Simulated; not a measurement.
What does this script print? It uses an electronic-structure code, Python API.

Contents of `c2h5nsi.xyz`:
```text
9

Si   -0.27330    1.09040   -0.72440
C     0.33920   -0.11500    0.27680
N     1.27660   -0.40020    1.03780
C     0.28240   -1.40840    0.78530
H    -1.59020    0.69070   -1.39580
H    -0.66450    2.39980   -0.00350
H     0.59580    1.53220   -1.85750
H     0.55600   -2.24870    0.18780
H    -0.43340   -1.58720    1.67640
```

The script, `c2h5nsi_freq.py`:
```python
"""Harmonic frequencies of C2H5NSi at its relaxed geometry."""

import itertools
import warnings

import dft as az
from ase.data import atomic_numbers, covalent_radii
import numpy as np


def main() -> None:
    warnings.simplefilter("ignore", az.DeckWarning)

    molecule = az.Crystal.molecule_from_extxyz("c2h5nsi.xyz")

    base = (
        molecule.calculation()
        .basis(gaussian="def2-SVP")
        .functional("PBE0")
    )
    symbols = [site.symbol for site in molecule.cartesian_sites]
    start = np.array([site.position_ang for site in molecule.cartesian_sites], dtype=float)
    summary = base.relax(force_tolerance=0.003).run().report
    end = np.array(summary["positions_ang"])

    # pairs closer than 1.2 times the sum of covalent radii, before or after
    radius = [covalent_radii[atomic_numbers[s]] for s in symbols]
    span = lambda where, i, j: np.linalg.norm(where[i] - where[j])
    bonded = [(i, j) for i, j in itertools.combinations(range(len(symbols)), 2) if min(span(start, i, j), span(end, i, j)) < 1.2 * (radius[i] + radius[j])]
    print("pair        before    after (A)")
    for i, j in bonded:
        print(f"{symbols[i]}{i}-{symbols[j]}{j}".ljust(10), f"{span(start, i, j):8.4f} {span(end, i, j):8.4f}")

    # frequencies need a stationary point, so they are taken at the relaxed geometry
    minimum = az.Crystal.molecule()
    for symbol, place in zip(symbols, end):
        minimum = minimum.atom(symbol, place.tolist())
    vibrating = (
        minimum.calculation()
        .basis(gaussian="def2-SVP")
        .functional("PBE0")
        .phonons(temperatures=(100, 500, 100))
    )
    vib = vibrating.run().report["vibrations"]
    sums = vib["harmonic_sums"]
    modes = [m["omega_inv_cm"] for m in sums["modes_at_gamma"] if m["rigid_motion"] == "no"]
    print("frequencies (1/cm):", " ".join(f"{w:.0f}" for w in modes))
    print("imaginary modes:", sum(w < 0 for w in modes), " zero-point energy:", round(sums["zero_point_energy_ev"], 4), "eV")
    print("T (K)   F_vib (eV)   S_vib (meV/K)   C_vib (meV/K)")
    for row in zip(sums["temperatures_k"], sums["vibrational_free_energy_ev"], vib["entropy_ev_per_k"], vib["heat_capacity_ev_per_k"]):
        print(f"{row[0]:6.1f} {row[1]:11.4f} {1000 * row[2]:13.4f} {1000 * row[3]:15.4f}")

    # all hydrogen replaced by deuterium
    heavier = vibrating.phonons(masses={"H": 2.014102}).run().report["vibrations"]["harmonic_sums"]
    print("deuterated (1/cm):", " ".join(f"{m['omega_inv_cm']:.0f}" for m in heavier["modes_at_gamma"] if m["rigid_motion"] == "no"))
    print("zero-point energy falls by", round(sums["zero_point_energy_ev"] - heavier["zero_point_energy_ev"], 4), "eV")


if __name__ == "__main__":
    main()
```

```console
$ python c2h5nsi_freq.py
pair        before    after (A)
Si0-C1       1.6824   1.8705
Si0-H4       1.5313   1.4912
Si0-H5       1.5451   1.4897
Si0-H6       1.4948   1.4912
C1-N2        1.2406   1.2604
C1-C3        1.3909   1.4633
N2-C3        1.4383   1.4986
C3-H7        1.0668   1.0975
C3-H8        1.1569   1.0975
frequencies (1/cm): 98 208 244 497 650 664 891 909 932 938 998 1031 1113 1250 1492 1823 2249 2256 2266 3102 3201
imaginary modes: 0  zero-point energy: 1.6621 eV
T (K)   F_vib (eV)   S_vib (meV/K)   C_vib (meV/K)
 100.0      1.6589        0.0940          0.1547
 200.0      1.6418        0.2501          0.3187
 300.0      1.6086        0.4162          0.5165
 400.0      1.5582        0.5913          0.7058
 500.0      1.4903        0.7665          0.8657
deuterated (1/cm): 75 184 209 461 518 518 670 672 677 763 793 866 900 1079 1241 1600 1630 1638 1815 2251 2388
zero-point energy falls by 0.3635 eV
```

The frequencies are harmonic and unscaled, in a modest basis. The whole script took 2.1 min on 1 thread of AMD EPYC 9B45 (Zen 5), with other jobs on the host, peak memory 0.24 GiB.
